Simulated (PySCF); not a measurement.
# C4H10O3Si: a tour of settings, part 3 of 3

PySCF 2.14.0. Atoms count from 0. Earlier steps stand in the parts before.

## 5. Spin-spin couplings: mPW1PW91/pcSseg-0

Job settings and geometry (Å):

```
{"job": {"kind": "j", "xc": "mPW1PW91", "basis": "pcSseg-0"}, "charge": 0, "multiplicity": 1}
C     -3.034652     0.960007     0.426085
O     -1.910965     0.134724     0.273664
C     -1.562214    -0.090322    -1.077245
Si    -0.039698    -1.228324    -1.041176
O      1.171049    -0.187776    -0.595715
C      2.417801    -0.597123    -0.369528
C      3.319969     0.526862     0.053711
O      2.750425    -1.742211    -0.503781
H     -2.864003     1.951100    -0.014637
H     -3.919610     0.515342    -0.048090
H     -3.209190     1.063717     1.495403
H     -2.393873    -0.575499    -1.604318
H     -1.375211     0.866094    -1.584372
H     -0.203853    -2.265831    -0.033840
H      0.262139    -1.746277    -2.375460
H      2.900389     1.010896     0.932680
H      3.369198     1.264075    -0.744869
H      4.313540     0.146864     0.270313
```

Level: mPW1PW91/pcSseg-0 indirect spin-spin coupling, non-relativistic, gas phase.

Standard output:

```text
coarse grid: 15432 points
cycle   1  E = -672.1370765400  dE =  1.120e+00  |g| = 1.008e+00  |ddm| = 4.192e+00
cycle   2  E = -671.7998978348  dE =  3.372e-01  |g| = 1.695e+00  |ddm| = 2.988e+00
cycle   3  E = -672.3229664039  dE = -5.231e-01  |g| = 2.859e-01  |ddm| = 2.024e+00
cycle   4  E = -672.3377690343  dE = -1.480e-02  |g| = 7.372e-02  |ddm| = 3.387e-01
cycle   5  E = -672.3386514827  dE = -8.824e-04  |g| = 1.844e-02  |ddm| = 7.496e-02
cycle   6  E = -672.3387318091  dE = -8.033e-05  |g| = 3.374e-03  |ddm| = 1.973e-02
cycle   7  E = -672.3387341483  dE = -2.339e-06  |g| = 8.225e-04  |ddm| = 4.196e-03
final grid: 144104 points
cycle   8  E = -672.2969574024  dE = -2.435e-05  |g| = 5.009e-03  |ddm| = 2.072e-02
cycle   9  E = -672.2969527804  dE =  4.622e-06  |g| = 7.068e-03  |ddm| = 1.069e-02
cycle  10  E = -672.2969627342  dE = -9.954e-06  |g| = 1.448e-03  |ddm| = 7.072e-03
cycle  11  E = -672.2969631276  dE = -3.934e-07  |g| = 2.086e-04  |ddm| = 1.477e-03
cycle  12  E = -672.2969631340  dE = -6.412e-09  |g| = 9.953e-05  |ddm| = 2.948e-04
cycle  13  E = -672.2969631360  dE = -1.947e-09  |g| = 1.364e-05  |ddm| = 1.232e-04
cycle  14  E = -672.2969631360  dE = -4.820e-11  |g| = 2.950e-06  |ddm| = 2.181e-05
converged SCF energy = -672.2969631360

Indirect spin-spin couplings (Hz)
  i      j    bonds     total        FC       PSO       DSO        SD
  0 C    1 O    1     28.878    29.325    -0.317    -0.130         -
  0 C    2 C    2     -6.098    -5.665    -0.406    -0.027         -
  0 C    3 Si   3    -18.375   -18.289    -0.078     0.052    -0.061
  0 C    4 O    4     -0.278    -0.281    -0.013     0.016         -
  0 C    5 C    5      0.218     0.253     0.008    -0.043         -
  0 C    8 H    1    145.564   143.987     0.710     0.867         -
  0 C    9 H    1    145.066   143.483     0.718     0.866         -
  0 C   10 H    1    161.567   160.093     0.643     0.831         -
  0 C   11 H    3      2.334     2.364    -0.012    -0.017         -
  0 C   12 H    3      2.006     2.017    -0.021     0.010         -
  0 C   13 H    4     -0.569    -0.421     0.063    -0.211         -
  0 C   14 H    4      2.001     2.212     0.086    -0.297         -
  1 O    2 C    1     34.327    35.411    -0.929    -0.156         -
  1 O    3 Si   2     20.414    20.585    -0.191     0.020     0.000
  1 O    5 C    4      0.168     0.161    -0.007     0.013         -
  1 O    8 H    2     -3.532    -3.029    -0.608     0.105         -
  1 O    9 H    2     -3.484    -2.976    -0.614     0.106         -
  1 O   10 H    2    -12.265   -11.563    -0.754     0.052         -
  1 O   11 H    2     -4.751    -3.913    -0.891     0.053         -
  1 O   12 H    2     -4.149    -3.332    -0.862     0.046         -
  1 O   13 H    3     -2.246    -2.088    -0.057    -0.102         -
  1 O   14 H    3    -10.330   -10.465    -0.069     0.204         -
  2 C    3 Si   1   -139.009  -138.937     1.777    -0.130    -1.719
  2 C    4 O    2    -14.583   -14.507    -0.049    -0.026         -
  2 C    5 C    3      5.078     5.128     0.010    -0.060         -
  2 C    6 C    4     -0.285    -0.263     0.013    -0.034         -
  2 C    7 O    4     -0.182    -0.203    -0.013     0.035         -
  2 C    8 H    3      2.211     2.197    -0.004     0.018         -
  2 C    9 H    3      2.054     2.039     0.001     0.014         -
  2 C   10 H    3     13.141    13.556     0.150    -0.565         -
  2 C   11 H    1    136.982   134.828     1.000     1.154         -
  2 C   12 H    1    147.764   145.735     0.856     1.173         -
  2 C   13 H    2      1.825     1.999    -0.061    -0.113         -
  2 C   14 H    2     13.502    13.653    -0.065    -0.087         -
  3 Si   4 O    1    -44.800   -40.924    -4.859     0.079     0.903
  3 Si   5 C    2      7.414     7.249     0.132     0.017     0.015
  3 Si   6 C    3     -4.416    -4.246    -0.093     0.060    -0.136
  3 Si   7 O    3      3.656     3.215     0.226     0.006     0.209
  3 Si   8 H    4      0.882     0.865    -0.090     0.154    -0.047
  3 Si   9 H    4      0.875     0.835    -0.049     0.143    -0.055
  3 Si  10 H    4     -0.179    -0.305    -0.071     0.183     0.014
  3 Si  11 H    2      3.265     3.228     0.171     0.007    -0.140
  3 Si  12 H    2     11.976    12.003     0.056     0.031    -0.114
  3 Si  13 H    1   -322.198  -323.306     1.276    -0.469     0.301
  3 Si  14 H    1   -278.388  -279.508     1.213    -0.452     0.358
  3 Si  15 H    4      0.338     0.353    -0.132     0.178    -0.062
  3 Si  16 H    4      0.445     0.455    -0.132     0.185    -0.063
  3 Si  17 H    4     -2.361    -2.441    -0.136     0.251    -0.034
  4 O    5 C    1     37.973    31.378     6.813    -0.219         -
  4 O    6 C    2    -31.074   -31.631     0.575    -0.017         -
  4 O   11 H    3     -5.660    -5.777    -0.068     0.185         -
  4 O   12 H    3     -0.491    -0.287    -0.072    -0.133         -
  4 O   13 H    2     -2.940    -2.992    -0.039     0.092         -
  4 O   14 H    2     -3.470    -3.493    -0.056     0.079         -
  4 O   15 H    3      0.141     0.104     0.127    -0.089         -
  4 O   16 H    3      0.403     0.360     0.112    -0.070         -
  4 O   17 H    3     -7.825    -8.076     0.023     0.227         -
  5 C    6 C    1    119.946   121.128    -1.489     0.307         -
  5 C    7 O    1     30.634    14.801    15.991    -0.158         -
  5 C   11 H    4      0.579     0.849     0.052    -0.322         -
  5 C   12 H    4     -0.536    -0.378     0.010    -0.168         -
  5 C   13 H    3      0.688     0.918    -0.202    -0.027         -
  5 C   14 H    3      0.484     0.729    -0.187    -0.058         -
  5 C   15 H    2    -12.468   -12.586    -0.043     0.161         -
  5 C   16 H    2    -12.391   -12.526    -0.027     0.163         -
  5 C   17 H    2     -8.377    -8.146    -0.336     0.104         -
  6 C    7 O    2     -6.344    -7.778     1.400     0.033         -
  6 C   15 H    1    138.306   135.948     1.546     0.812         -
  6 C   16 H    1    136.994   134.601     1.581     0.812         -
  6 C   17 H    1    141.336   139.059     1.495     0.782         -
  7 O   11 H    5      0.178     0.026     0.013     0.139         -
  7 O   13 H    4     -0.830    -0.921     0.176    -0.085         -
  7 O   14 H    4     -0.566    -0.689     0.183    -0.059         -
  7 O   15 H    3     -2.860    -3.327     0.222     0.245         -
  7 O   16 H    3     -2.866    -3.302     0.205     0.231         -
  7 O   17 H    3     -0.343    -0.938     0.591     0.003         -
  8 H    9 H    2    -10.908    -9.736     0.949    -2.121         -
  8 H   10 H    2    -12.999   -11.675     1.004    -2.328         -
  8 H   11 H    4      0.411     0.802     0.233    -0.623         -
  8 H   12 H    4      1.183     0.266    -0.698     1.615         -
  8 H   13 H    5     -0.624     0.091     0.342    -1.056         -
  8 H   14 H    5     -0.784    -0.151     0.251    -0.884         -
  8 H   17 H    8     -0.294    -0.000     0.178    -0.472         -
  9 H   10 H    2    -12.948   -11.616     1.008    -2.339         -
  9 H   11 H    4      1.100     0.254    -0.661     1.507         -
  9 H   12 H    4      0.485     0.815     0.196    -0.526         -
  9 H   13 H    5     -0.359    -0.004     0.159    -0.514         -
  9 H   14 H    5     -0.681    -0.143     0.207    -0.745         -
  9 H   15 H    8     -0.294     0.000     0.159    -0.454         -
  9 H   16 H    8     -0.329     0.000     0.188    -0.518         -
  9 H   17 H    8     -0.412     0.000     0.251    -0.663         -
 10 H   11 H    4     -1.576    -0.450     0.633    -1.759         -
 10 H   12 H    4     -1.523    -0.418     0.624    -1.730         -
 10 H   13 H    5     -0.374    -0.045     0.138    -0.467         -
 10 H   14 H    5     -0.795     0.056     0.330    -1.180         -
 10 H   16 H    8     -0.232     0.001     0.118    -0.350         -
 10 H   17 H    8     -0.299     0.000     0.173    -0.472         -
 11 H   12 H    2    -13.175   -12.647     0.834    -1.361         -
 11 H   13 H    3     -0.698    -0.237     0.108    -0.568         -
 11 H   14 H    3     -0.185    -0.193    -0.062     0.070         -
 11 H   15 H    6     -0.549    -0.014     0.269    -0.804         -
 11 H   16 H    6     -0.489    -0.017     0.236    -0.708         -
 11 H   17 H    6     -0.574     0.036     0.342    -0.953         -
 12 H   13 H    3      2.418     4.078     0.498    -2.158         -
 12 H   14 H    3     -0.825    -0.482     0.075    -0.418         -
 12 H   17 H    6     -0.443    -0.006     0.263    -0.700         -
 13 H   14 H    2      4.707     6.489     0.073    -1.855         -
 13 H   16 H    5     -0.623     0.201     0.374    -1.197         -
 13 H   17 H    5     -0.581    -0.029     0.317    -0.869         -
 14 H   15 H    5     -0.629     0.199     0.365    -1.193         -
 14 H   17 H    5     -0.640    -0.039     0.336    -0.937         -
 15 H   16 H    2    -17.207   -16.234     1.203    -2.177         -
 15 H   17 H    2    -13.670   -12.358     1.142    -2.454         -
 16 H   17 H    2    -14.069   -12.787     1.150    -2.432         -
```

Wall time 16 s (1 thread of Arm Neoverse V1, shared host); peak memory 0.77 GiB.

The basis is not made for couplings: without tight functions at the nuclei these values are rough.

In short: J(Si3,H13) -300.3 Hz, J(C0,H8) 150.7 Hz, J(C2,H11) 142.4 Hz (means over like pairs).

## 6. Ultraviolet spectrum: HCTH407/def2-SVPD

The job, as its differences from that of step 5:

```diff
@@ -1,2 +1,2 @@
-{"job": {"kind": "j", "xc": "mPW1PW91", "basis": "pcSseg-0"}, "charge": 0, "multiplicity": 1}
+{"job": {"kind": "uv", "xc": "HCTH407", "basis": "def2-SVPD", "nstates": 1, "ntriplets": 0, "tda": false, "scf": {"max_cycle": 5}}, "charge": 0, "multiplicity": 1}
 C     -3.034652     0.960007     0.426085
```

With the program's defaults for keys left out, this is: TDDFT HCTH407/def2-SVPD, vertical, gas phase, core orbitals frozen in the response.

Standard output:

```text
final grid: 144104 points
cycle   1  E = -672.9865797088  dE =  9.280e-01  |g| = 1.181e+00  |ddm| = 6.089e+00
cycle   2  E = -671.8346339776  dE =  1.152e+00  |g| = 2.594e+00  |ddm| = 6.166e+00
cycle   3  E = -673.2229438801  dE = -1.388e+00  |g| = 4.627e-01  |ddm| = 5.166e+00
cycle   4  E = -673.2595779707  dE = -3.663e-02  |g| = 2.141e-01  |ddm| = 6.714e-01
cycle   5  E = -673.2671565897  dE = -7.579e-03  |g| = 8.170e-02  |ddm| = 3.009e-01
SCF not converged, last energy = -673.2671565897
```

Wall time 20 s (1 thread of Arm Neoverse V1, shared host); peak memory 0.73 GiB.

Why it failed: The cap of 5 cycles ended the SCF at a gradient of 8.2e-02. The remedy is to raise the cap. Numbers printed on the way are no properties of the molecule.

## 7. Run by run: spin-spin couplings

Couplings (Hz), each a mean over the pairs like the one named, with basis size and wall time:

```
              run  Si3–H13  C0–H8  C2–Si3  C2–H11  C6–H15  C5–C6  Si3–O4  functions  time
   B97-2/pcSseg-0   -307.9  144.1  -146.9   134.8   131.2  112.7   -38.1         96  30 s
mPW1PW91/pcSseg-0   -300.3  150.7  -139.0   142.4   138.9  119.9   -44.8         96  16 s
```

## 8. Summary of results

What follows sums up all 3 parts.

| quantity | value |
| --- | --- |
| lowest singlet (PBE0/def2-SVPD) | 5.89 eV (210 nm), f = 0.001 |
| brightest single state of those computed | state 10, 7.90 eV, f = 0.033 |
| lowest triplet | 5.31 eV |
| potential on the surface of density 0.002 e/bohr³, 1st and 99th percentile | -1.64 V and 1.10 V |
| shieldings of C, H (KT2/IGLO-II, cyclohexane, a mean where the table joins atoms) | C5 27.2, C2 123.4, C0 125.3, C6 169.7, H13 26.6, H8 28.5, H11 28.5, H15 30.1 ppm and more |
| largest coupling of the table (B97-2/pcSseg-0) | ¹J(Si,H) Si3–H13, -307.9 Hz (mean over like pairs) |
| range of J(Si3,H13), mean over like pairs | -307.9 to -300.3 Hz |
| property runs in this session | 5, of which 1 failed and 0 gave unsound results |

What this shows: Single values in the summary come from the first sound run of each kind (PBE0/def2-SVPD; KT2/IGLO-II; B97-2/pcSseg-0), which need not be the best level. The first singlet state (HOMO−1→LUMO 0.97) lies at 5.89 eV and is weak; of the 12 states computed, the strongest absorption comes from states 9 to 10 together at 7.90 eV. The lowest triplet lies 0.58 eV below the lowest singlet. At PBE0/def2-SVPD, states above −ε(HOMO) (7.71 eV) lie where TDDFT describes them poorly and they hang on the basis; the brightest is among them. At KT2/IGLO-II: Shielding is most anisotropic at O7 (span 546 ppm, paramagnetic term -489 ppm). In the run at B97-2/pcSseg-0, the largest coupling of the table is Si3–H13 (mean over like pairs), -307.9 Hz, of which the Fermi-contact term gives -309.0 Hz. Couplings across rotatable bonds belong to this one conformer; where others are populated, the observed values are averages. The coupling Si3–H13, as a mean over pairs of its kind, runs from -307.9 Hz (B97-2/pcSseg-0) to -300.3 Hz (mPW1PW91/pcSseg-0). Couplings from bases without tight functions are rough.
